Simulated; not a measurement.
# Ta3Cu: one candidate of a structure search, part 2 of 2

The task: take a trial cell of Ta3Cu to zero force and stress.

DFT PBE, scalar-relativistic, plane waves, PAW.

## (4) Final relaxation

The end of the coarse run is made exact in the group found at a tolerance of 0.06 Å and reduced to its primitive cell.

File input.yaml:

```yaml
crystal:
  lattice:
    - [2.7631753063, 1.5953200069, 3.8821840034]
    - [-2.7631753063, 1.5953200069, 3.8821840034]
    - [0.0, -3.1906400138, 3.8821840034]
  atoms:
    - { symbol: Ta, position: [0.5, 0.5, 0.0] }
    - { symbol: Ta, position: [0.0, 0.5, 0.5] }
    - { symbol: Ta, position: [0.5, 0.0, 0.5] }
    - { symbol: Cu, position: [0.5, 0.5, 0.5] }
basis:
  ecutwfc: 420
kpoints:
  mp_grid: { grid: [12, 12, 12] }
hamiltonian:
  xc: pbe
scf:
  occupations: { method: gaussian, width: 0.1 }
output:
  forces: true
  stress: true
  eigenvalues: true
relax:
  adjacent_minimum: "off"
  f_tol: 0.01
  max_steps: 80
  cell: { stress_tol: 0.05 }
```

Started as:

```bash
$ dft run input.yaml --threads 1 --pin off --max-ram 2560MiB --backend cpu --events-out ev --progress --plain --runs-dir out
```

Output:

```text
Warning: RAYON_NUM_THREADS=1 ignored (pool sized by the plan → 1); use --threads N
Engine: dft, x86_64-unknown-linux-gnu
Pseudopotentials: kind: paw
Pseudopotential: Ta, paw, valence charge 13, recommended cutoff 420 eV (normal), Ta.paw
Pseudopotential: Cu, paw, valence charge 19, recommended cutoff 420 eV (normal), Cu.paw
Functional definition: PBE
  parameter kappa = 0.804
  parameter beta = 0.06672455060314922
  exchange = pbe_x(kappa = kappa, mu = beta*pi^2/3)
  correlation = pbe_c(beta = beta)
Crystal: 4 atoms, lattice volume = 102.679 Å³
Basis set: ecut = 420 eV, 2029 PW (Γ), exchange–correlation on 72×72×72 points (8 copies of the dense FFT grid, shifted against one another)
Bands: 35, of which v1, the nominal top of the filled ones, is band 29 counted from 1 (28 counted from 0)
Symmetry: 12 space group operations
Space group: R-3m (ITA 166), of the structure as read, at distance tolerance 4.7e-5 Å
k-points: 189 of 1728
Non-local potential: Ta, projectors of the file, l = 0: 3, l = 1: 2, l = 2: 2, l = 3: 1
Non-local potential: Cu, projectors of the file, l = 0: 3, l = 1: 2, l = 2: 3, l = 3: 1
PAW form: soft (Blöchl's): semilocal exchange-correlation on the pseudo side does not see the compensation charge
PAW one-centre angular grid: Ta, 590 points (default); XC on 64 Gauss nodes
PAW one-centre angular grid: Cu, 590 points (default); XC on 64 Gauss nodes
Initial density: superposition of atomic densities (neutral atoms: chi_scale 0, normalization atom), corrected by the library's trained network
Initial wavefunctions: pseudopotential atomic-orbital guess
Functional: x = pbe(κ = 0.804, μ = 0.2195149727645171), c = pbe(β = 0.06672455060314922)
SCF iter   1: F=—  HF=-36414.445065 eV  |F-HF|=—  |Δ(HF+E_count)|=         —  Δρ=8.14e-3  dr2=5.65e-2  ethr=1.77e-3  ⟨swp⟩=5.4  Hψ=23666  notcnv=0
preconditioner: auto → LDOS  [metal: Δε(μ)=0.002 eV  Ē_g=4.075 eV  σ=0.100 eV  W_gap=0.01  n_scr=20 (ndim 8)  ℏωp=18.7 eV  f_vac=0.026  D(μ)=5.34/eV (n_scr^D=56)  β→1.0]
SCF iter   2: F=—  HF=-36414.443080 eV  |F-HF|=—  |Δ(HF+E_count)|=   1.99e-3  Δρ=8.87e-3  dr2=4.38e-2  ethr=9.74e-5  ⟨swp⟩=2.0  Hψ=14320  notcnv=0  defer=51
SCF iter   3: F=—  HF=-36414.441809 eV  |F-HF|=—  |Δ(HF+E_count)|=   1.27e-3  Δρ=7.34e-3  dr2=3.26e-2  ethr=7.55e-5  ⟨swp⟩=2.0  Hψ=12838  notcnv=0  defer=51
SCF iter   4: F=—  HF=-36414.436740 eV  |F-HF|=—  |Δ(HF+E_count)|=   5.07e-3  Δρ=2.91e-3  dr2=5.10e-3  ethr=5.63e-5  ⟨swp⟩=2.0  Hψ=8575  notcnv=0  defer=25
SCF iter   5: F=—  HF=-36414.435668 eV  |F-HF|=—  |Δ(HF+E_count)|=   1.07e-3  Δρ=3.69e-4  dr2=9.39e-5  ethr=8.79e-6  ⟨swp⟩=2.0  Hψ=7706  notcnv=0  defer=15
SCF iter   6: F=—  HF=-36414.435650 eV  |F-HF|=—  |Δ(HF+E_count)|=   1.80e-5  Δρ=1.40e-4  dr2=1.64e-5  ethr=1.62e-7  ⟨swp⟩=2.4  Hψ=12023  notcnv=0
SCF iter   7: F=—  HF=-36414.435649 eV  |F-HF|=—  |Δ(HF+E_count)|=   1.55e-6  Δρ=5.18e-5  dr2=2.19e-6  ethr=2.83e-8  ⟨swp⟩=2.0  Hψ=7304  notcnv=0
SCF iter   8: F=-36414.435648 eV  HF=-36414.435648 eV  |F-HF|=5.56e-8  |Δ(HF+E_count)|=   2.93e-7  Δρ=7.81e-6  dr2=5.23e-8  ethr=1.72e-10  ⟨swp⟩=7.4  Hψ=29024  notcnv=0
SCF 1 converged in 8 iterations: F = -36414.435648 eV  dr2 = 5.23e-8
relax step   1: F+E_penalty+E_count = -36414.43564828 eV  Δ(F+E_penalty+E_count) = +0.000e0 eV  max|allowed force component| = 1.485e-27 eV/Å  Δτ_max = 0.0000 Å  P = +0.019 GPa  Ω = 102.679 Å³  (8 SCF iters, dr2 threshold 1.00e-7 eV, accepted)
Crystal: 4 atoms, lattice volume = 102.552 Å³
Basis set: ecut = 420 eV, 2017 PW (Γ), exchange–correlation on 72×72×72 points (8 copies of the dense FFT grid, shifted against one another)
Initial density: handed on by an earlier stage of this run
Initial wavefunctions: those handed on with the density
iter 1 solved again at ethr=4.66e-7 eV; its pass at ethr=3.10e-3 eV (dr2=2.70e-4 eV) is discarded
SCF iter   1: F=—  HF=-36414.436335 eV  |F-HF|=—  |Δ(HF+E_count)|=         —  Δρ=4.30e-4  dr2=3.42e-4  ethr=4.66e-7  ⟨swp⟩=3.0  Hψ=34936  notcnv=0
preconditioner: auto → LDOS  [metal: Δε(μ)=0.001 eV  Ē_g=4.084 eV  σ=0.100 eV  W_gap=0.00  n_scr=20 (ndim 8)  ℏωp=18.7 eV  f_vac=0.028  D(μ)=5.52/eV (n_scr^D=56)  β→1.0]
SCF iter   2: F=—  HF=-36414.436277 eV  |F-HF|=—  |Δ(HF+E_count)|=   5.72e-5  Δρ=4.75e-4  dr2=1.43e-4  ethr=4.66e-7  ⟨swp⟩=2.1  Hψ=9536  notcnv=0
SCF iter   3: F=—  HF=-36414.436267 eV  |F-HF|=—  |Δ(HF+E_count)|=   1.08e-5  Δρ=3.55e-4  dr2=6.99e-5  ethr=2.47e-7  ⟨swp⟩=2.0  Hψ=11757  notcnv=0
SCF iter   4: F=—  HF=-36414.436253 eV  |F-HF|=—  |Δ(HF+E_count)|=   1.40e-5  Δρ=7.57e-5  dr2=4.27e-6  ethr=1.21e-7  ⟨swp⟩=2.0  Hψ=7638  notcnv=0
SCF iter   5: F=—  HF=-36414.436252 eV  |F-HF|=—  |Δ(HF+E_count)|=   8.37e-7  Δρ=2.73e-5  dr2=5.50e-7  ethr=7.35e-9  ⟨swp⟩=2.0  Hψ=8204  notcnv=0
SCF iter   6: F=-36414.436252 eV  HF=-36414.436252 eV  |F-HF|=1.10e-8  |Δ(HF+E_count)|=   1.32e-7  Δρ=3.10e-6  dr2=1.57e-8  ethr=5.78e-10  ⟨swp⟩=4.8  Hψ=22146  notcnv=0
SCF 2 converged in 6 iterations: F = -36414.436252 eV  dr2 = 1.57e-8
relax step   2: F+E_penalty+E_count = -36414.43625175 eV  Δ(F+E_penalty+E_count) = -6.035e-4 eV  max|allowed force component| = 1.311e-27 eV/Å  Δτ_max = 0.0000 Å  P = +0.226 GPa  Ω = 102.552 Å³  energy of the carried Pulay correction = +1.520e-5 eV  (6 SCF iters, dr2 threshold 3.35e-7 eV, accepted)
Crystal: 4 atoms, lattice volume = 103.280 Å³
Basis set: ecut = 420 eV, 2047 PW (Γ), exchange–correlation on 72×72×72 points (8 copies of the dense FFT grid, shifted against one another)
iter 1 solved again at ethr=1.09e-5 eV; its pass at ethr=3.10e-3 eV (dr2=6.33e-3 eV) is discarded
SCF iter   1: F=—  HF=-36414.436535 eV  |F-HF|=—  |Δ(HF+E_count)|=         —  Δρ=2.63e-3  dr2=5.92e-3  ethr=1.09e-5  ⟨swp⟩=2.5  Hψ=30804  notcnv=0
preconditioner: auto → LDOS  [metal: Δε(μ)=0.001 eV  Ē_g=4.073 eV  σ=0.100 eV  W_gap=0.00  n_scr=20 (ndim 8)  ℏωp=18.6 eV  f_vac=0.030  D(μ)=5.53/eV (n_scr^D=56)  β→1.0]
SCF iter   2: F=—  HF=-36414.436619 eV  |F-HF|=—  |Δ(HF+E_count)|=   8.40e-5  Δρ=2.85e-3  dr2=4.45e-3  ethr=1.02e-5  ⟨swp⟩=2.0  Hψ=11569  notcnv=0
SCF iter   3: F=—  HF=-36414.435728 eV  |F-HF|=—  |Δ(HF+E_count)|=   8.91e-4  Δρ=3.97e-4  dr2=1.63e-4  ethr=7.67e-6  ⟨swp⟩=2.0  Hψ=7655  notcnv=0
SCF iter   4: F=—  HF=-36414.435707 eV  |F-HF|=—  |Δ(HF+E_count)|=   2.08e-5  Δρ=8.95e-5  dr2=6.47e-6  ethr=2.82e-7  ⟨swp⟩=2.0  Hψ=9088  notcnv=0
SCF iter   5: F=—  HF=-36414.435710 eV  |F-HF|=—  |Δ(HF+E_count)|=   2.38e-6  Δρ=5.34e-5  dr2=1.97e-6  ethr=1.12e-8  ⟨swp⟩=2.0  Hψ=9063  notcnv=0
SCF iter   6: F=-36414.435710 eV  HF=-36414.435710 eV  |F-HF|=3.73e-8  |Δ(HF+E_count)|=   1.29e-7  Δρ=6.20e-6  dr2=7.63e-8  ethr=2.88e-10  ⟨swp⟩=4.4  Hψ=28385  notcnv=0
SCF 3 converged in 6 iterations: F = -36414.435710 eV  dr2 = 7.63e-8
relax step   3: F+E_penalty+E_count = -36414.43570960 eV  Δ(F+E_penalty+E_count) = +5.421e-4 eV  max|allowed force component| = 3.261e-29 eV/Å  Δτ_max = 0.0000 Å  P = -0.351 GPa  Ω = 103.280 Å³  energy of the carried Pulay correction = -1.729e-4 eV  (6 SCF iters, dr2 threshold 1.67e-7 eV, rejected (line search))
Crystal: 4 atoms, lattice volume = 102.833 Å³
Basis set: ecut = 420 eV, 2041 PW (Γ), exchange–correlation on 72×72×72 points (8 copies of the dense FFT grid, shifted against one another)
iter 1 solved again at ethr=4.14e-6 eV; its pass at ethr=3.10e-3 eV (dr2=2.40e-3 eV) is discarded
SCF iter   1: F=—  HF=-36414.436704 eV  |F-HF|=—  |Δ(HF+E_count)|=         —  Δρ=1.65e-3  dr2=2.29e-3  ethr=4.14e-6  ⟨swp⟩=2.1  Hψ=30456  notcnv=0
preconditioner: auto → LDOS  [metal: Δε(μ)=0.006 eV  Ē_g=4.063 eV  σ=0.100 eV  W_gap=0.03  n_scr=20 (ndim 8)  ℏωp=18.7 eV  f_vac=0.029  D(μ)=5.53/eV (n_scr^D=56)  β→1.0]
SCF iter   2: F=—  HF=-36414.436706 eV  |F-HF|=—  |Δ(HF+E_count)|=   2.25e-6  Δρ=1.64e-3  dr2=1.46e-3  ethr=3.95e-6  ⟨swp⟩=2.0  Hψ=11481  notcnv=0
SCF iter   3: F=—  HF=-36414.436397 eV  |F-HF|=—  |Δ(HF+E_count)|=   3.09e-4  Δρ=1.93e-4  dr2=6.02e-5  ethr=2.51e-6  ⟨swp⟩=2.0  Hψ=7710  notcnv=0
SCF iter   4: F=—  HF=-36414.436383 eV  |F-HF|=—  |Δ(HF+E_count)|=   1.44e-5  Δρ=5.63e-5  dr2=2.62e-6  ethr=1.04e-7  ⟨swp⟩=2.0  Hψ=9086  notcnv=0
SCF iter   5: F=—  HF=-36414.436390 eV  |F-HF|=—  |Δ(HF+E_count)|=   7.22e-6  Δρ=2.69e-5  dr2=4.96e-7  ethr=4.52e-9  ⟨swp⟩=2.0  Hψ=9053  notcnv=0
SCF iter   6: F=—  HF=-36414.436390 eV  |F-HF|=—  |Δ(HF+E_count)|=   6.95e-9  Δρ=3.31e-6  dr2=2.24e-8  ethr=8.56e-10  ⟨swp⟩=2.1  Hψ=8267  notcnv=0
SCF iter   7: F=—  HF=-36414.436390 eV  |F-HF|=—  |Δ(HF+E_count)|=  4.58e-10  Δρ=9.23e-7  dr2=7.71e-10  ethr=3.86e-11  ⟨swp⟩=2.0  Hψ=8538  notcnv=0
SCF iter   8: F=—  HF=-36414.436390 eV  |F-HF|=—  |Δ(HF+E_count)|=  3.64e-11  Δρ=3.00e-7  dr2=7.24e-11  ethr=1.33e-12  ⟨swp⟩=2.0  Hψ=9109  notcnv=0
SCF iter   9: F=-36414.436390 eV  HF=-36414.436390 eV  |F-HF|=0.00e0  |Δ(HF+E_count)|=  3.64e-11  Δρ=8.01e-8  dr2=5.44e-12  ethr=1.00e-12  ⟨swp⟩=4.2  Hψ=22660  notcnv=0
SCF 4 converged in 9 iterations: F = -36414.436390 eV  dr2 = 5.44e-12
relax step   4: F+E_penalty+E_count = -36414.43639008 eV  Δ(F+E_penalty+E_count) = -1.383e-4 eV  max|allowed force component| = 2.188e-28 eV/Å  Δτ_max = 0.0000 Å  P = -0.002 GPa  Ω = 102.833 Å³  energy of the carried Pulay correction = -5.699e-5 eV  (9 SCF iters, accepted)
Initial wavefunctions: pseudopotential atomic-orbital guess (no wavefunctions were taken with the density)
iter 1 solved again at ethr=2.01e-7 eV; its pass at ethr=3.10e-3 eV (dr2=1.17e-4 eV) is discarded
SCF iter   1: F=—  HF=-36414.436225 eV  |F-HF|=—  |Δ(HF+E_count)|=         —  Δρ=1.28e-4  dr2=3.61e-7  ethr=2.01e-7  ⟨swp⟩=3.9  Hψ=43059  notcnv=0
preconditioner: auto → LDOS  [metal: Δε(μ)=0.004 eV  Ē_g=4.074 eV  σ=0.100 eV  W_gap=0.02  n_scr=20 (ndim 8)  ℏωp=18.7 eV  f_vac=0.029  D(μ)=5.52/eV (n_scr^D=56)  β→1.0]
SCF iter   2: F=—  HF=-36414.436447 eV  |F-HF|=—  |Δ(HF+E_count)|=   2.22e-4  Δρ=2.21e-6  dr2=4.60e-9  ethr=6.22e-10  ⟨swp⟩=2.2  Hψ=10160  notcnv=0
SCF iter   3: F=—  HF=-36414.436447 eV  |F-HF|=—  |Δ(HF+E_count)|=   3.55e-9  Δρ=5.67e-6  dr2=2.00e-8  ethr=7.94e-12  ⟨swp⟩=2.2  Hψ=12242  notcnv=0
SCF iter   4: F=—  HF=-36414.436447 eV  |F-HF|=—  |Δ(HF+E_count)|=   3.54e-9  Δρ=8.94e-7  dr2=7.67e-10  ethr=7.94e-12  ⟨swp⟩=2.0  Hψ=11738  notcnv=0
SCF iter   5: F=-36414.436447 eV  HF=-36414.436447 eV  |F-HF|=2.18e-11  |Δ(HF+E_count)|=  6.55e-11  Δρ=1.70e-7  dr2=2.58e-11  ethr=1.00e-12  ⟨swp⟩=4.0  Hψ=27607  notcnv=0
SCF 5 converged in 5 iterations: F = -36414.436447 eV  dr2 = 2.58e-11
relax step   5: F+E_penalty+E_count = -36414.43644666 eV  Δ(F+E_penalty+E_count) = -5.659e-5 eV  max|allowed force component| = 5.049e-29 eV/Å  Δτ_max = 0.0000 Å  P = -0.002 GPa  Ω = 102.833 Å³  stress off target by 2.07e-3 GPa  SCF on the basis re-selected at this cell (its energy is not comparable with the rows above)  (5 SCF iters)
basis re-selected at this cell: Δ(F+E_penalty+E_count) = -5.659e-5 eV, ΔP = +0.000 GPa vs the last step (what re-selecting the basis moved, of the pressure what is left beyond the Pulay correction that the steps carried, after the strain that the cell walked since its last selection, with what the two solves' SCF thresholds leave and, on support functions, any second-order correction that the steps lacked; it is no measure of the basis error at this ecutwfc). This SCF's stress stands 2.07e-3 GPa from its target on what of the cell is left free (relax.cell.stress_tol is 5.00e-2 GPa) and its largest allowed force component is 5.05e-29 eV/Å (relax.f_tol is 1.00e-2 eV/Å): within both
SCF converged after 5 iterations
Free energy (F): -36414.436447 eV
Harris-Foulkes:  -36414.436447 eV  (|F-HF|=2.18e-11)
Internal energy: -36414.408858 eV  (E = F + TS)
E sigma→0 (E₀):  -36414.422652 eV
Entropy (-TS):   -0.027589 eV (-6.897 meV/atom)
Fermi energy:    10.561844 eV
--- Per-component energies (eV) ---
  E_band       = -1139.447083
  E_kinetic    = 1389.116306
  E_local      = -9487.909975  (includes V_loc(G=0)·N_el)
  E_nonlocal   = 425.934827
  E_hartree    = 4012.549628
  E_xc         = -738.974782
  E_vxc        = -719.770066  (∫ρ·V_xc dr)
  E_paw        = -26842.608951  (= ΣΔE_a)
  E_vpaw       = -771.918161  (= ΣTr[D̂ρ^β])
  E_aug_tail   = 0.000773  (compensation charges beyond the density's cutoff)
  E_ewald      = -5172.516685
  E_smearing   = -0.027589  (= −TS)
  E_closure    = -0.000000  (closes the sum)
  Σ components = -36414.436447   (vs F -36414.436447, Δ=0.00e0)
--- Forces (eV/Å), atoms counted from 1 ---
  atom   1  Ta     0.00000000    -0.00000000     0.00000000
  atom   2  Ta    -0.00000000    -0.00000000     0.00000000
  atom   3  Ta     0.00000000     0.00000000     0.00000000
  atom   4  Cu     0.00000000    -0.00000000     0.00000000
  max |Σ_I F_I| component: 1.35e-28 eV/Å
--- Stress (GPa, compression-positive) ---
       -0.002073      -0.000000      -0.000000
       -0.000000      -0.002073       0.000000
       -0.000000       0.000000      -0.001482
  P = ⅓ Tr σ = -0.0019 GPa (-0.019 kbar)
--- Band table (eV; the first three rows and the last of 189) ---
  k-point 0: bands = ["-103.0757", "-60.5597", "-60.3544", "-60.3544", "-57.3760", "-57.2589", "-57.2589", "-24.5641", "-24.1394", "-24.1394", "-24.0625", "-23.8905", "-23.8905", "-23.4600", "-23.1425", "-23.1425", "3.1769", "5.8526", "5.8837", "5.8837", "6.6237", "6.6237", "7.0057", "8.5596", "8.5855", "8.5855", "9.8108", "10.4190", "10.4190", "12.9010", "12.9010", "13.1721", "13.4266", "13.4266", "14.1086"]
  k-point 1: bands = ["-103.0757", "-60.5598", "-60.3544", "-60.3544", "-57.3742", "-57.2606", "-57.2589", "-24.5466", "-24.1367", "-24.1275", "-24.0601", "-23.8934", "-23.8905", "-23.4686", "-23.1669", "-23.1474", "3.2460", "5.8856", "5.8985", "5.9011", "6.6290", "6.6351", "7.0552", "8.5833", "8.5959", "8.6572", "9.8225", "10.4008", "10.4068", "12.4501", "12.8000", "12.9586", "13.4541", "13.5966", "14.0536"]
  k-point 2: bands = ["-103.0757", "-60.5599", "-60.3545", "-60.3544", "-57.3691", "-57.2657", "-57.2589", "-24.4971", "-24.1270", "-24.0925", "-24.0530", "-23.9019", "-23.8906", "-23.4952", "-23.2377", "-23.1599", "3.4430", "5.9372", "5.9488", "5.9841", "6.6437", "6.6686", "7.2001", "8.5827", "8.6890", "8.8722", "9.8622", "10.3500", "10.3719", "11.6888", "12.5030", "12.5846", "13.2647", "13.4929", "13.6996"]
  k-point 188: bands = ["-103.0757", "-60.5615", "-60.3550", "-60.3550", "-57.3734", "-57.2582", "-57.2582", "-24.5735", "-24.1409", "-24.1409", "-24.0887", "-23.8870", "-23.8870", "-23.4587", "-23.1441", "-23.1441", "4.8870", "6.6195", "6.7356", "6.7356", "6.9874", "6.9874", "7.6686", "7.8578", "7.8578", "8.0242", "8.1937", "9.4892", "9.4892", "11.2490", "11.6263", "11.6263", "12.5300", "13.6965", "13.9120"]
--- Relaxed structure (4 steps of the walk, 3 accepted, 1 SCFs on fresh bases) ---
  F+E_penalty+E_count = -36414.43644666 eV   max|allowed force component| = 5.049e-29 eV/Å   (the final SCF, on the basis selected at the relaxed cell)
  cell:  # Å, volume = 102.8327 Å³
    - [2.7580083430335596, 1.5923368592776592, 3.9025590079728345]
    - [-2.7580083430335596, 1.5923368592776592, 3.9025590079728345]
    - [5.2964906380814985e-34, -3.1846737185553184, 3.9025590079728345]
  atoms:
    - { symbol: Ta, position: [0.5, 0.5, 0.0] }
    - { symbol: Ta, position: [0.0, 0.5, 0.5] }
    - { symbol: Ta, position: [0.5, 0.0, 0.5] }
    - { symbol: Cu, position: [0.5000000000000001, 0.5000000000000001, 0.5000000000000001] }
```

Wall time 47 s (1 thread of AMD EPYC 9R45 (Zen 5), shared host); peak memory 0.81 GiB.

The steps of the relaxation:

```csv
step,E - E(step 1) (eV/cell),largest force component (eV/Å),pressure (GPa),volume (Å³)
1,0.0000,0.0000,0.02,102.68
2,-0.0006,0.0000,0.23,102.55
3,-0.0001,0.0000,-0.35,103.28
4,-0.0007,0.0000,0.00,102.83
5,-0.0008,0.0000,0.00,102.83
```

Step 1 is the start. Step 5 repeats the geometry before it on a plane-wave basis chosen anew for that cell, so its energy need not be comparable with the rows above. Step 3 was tried and not accepted.

Lengths and angles in the start's conventional setting:

|  | before | after | change |
| --- | --- | --- | --- |
| a (Å) | 5.526 | 5.516 | -0.2 % |
| b (Å) | 5.526 | 5.516 | -0.2 % |
| c (Å) | 11.647 | 11.708 | +0.5 % |
| volume (Å³/atom) | 25.67 | 25.71 | +0.1 % |
| shortest distance (Å) | 2.513 | 2.519 | +0.2 % |
| space group (0.01 Å) | R-3m | R-3m | same |

Forces and stress were held to the start's 12 operations: a distortion of lower symmetry was not tested.

## (5) Outcome

This closing draws on all 2 parts. Changes of volume or cell count from the first structure of part 1.

```
                              quantity                                                                        value
symmetry at the end (tolerance 0.05 Å)                                                   space group R-3m (No. 166)
                     conventional cell  a = 5.516 Å, b = 5.516 Å, c = 11.708 Å, α = 90.00°, β = 90.00°, γ = 120.00°
                                volume                                                                25.71 Å³/atom
              energy over the elements                                                                +1.88 eV/atom
                       gap on the mesh                                                                 none (metal)
```

In words: The space group R-3m (No. 166) is kept, and the volume per atom grows by 35.1 % from the first guess. With a positive formation energy it can't be a ground state. No finished test with a distortion of lower symmetry is shown, so the end may be a saddle point. Spin-orbit coupling is left out for Ta.
